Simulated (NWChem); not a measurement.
Species: C2H2BrF; SMILES F/C=C\Br

Computed with NWChem. Pople sets run with spherical d functions. Structure relaxed at the PBE0/def2-SVP level.

**Question.** Taking TPSS/6-311G** as the yardstick, which of these has the fewest basis functions while keeping “highest occupied level (eV)” within 0.05 eV of it: TPSS/STO-3G; TPSS/3-21G; TPSS/6-31G*?

**Answer.** none of them.
```tsv
level	basis functions	highest occupied level (eV)
TPSS/STO-3G	35	-3.05
TPSS/3-21G	53	-5.76
TPSS/6-31G*	78	-5.91
TPSS/6-311G**	110	-6.10
```

The yardstick is one finite set, not the basis-set limit.
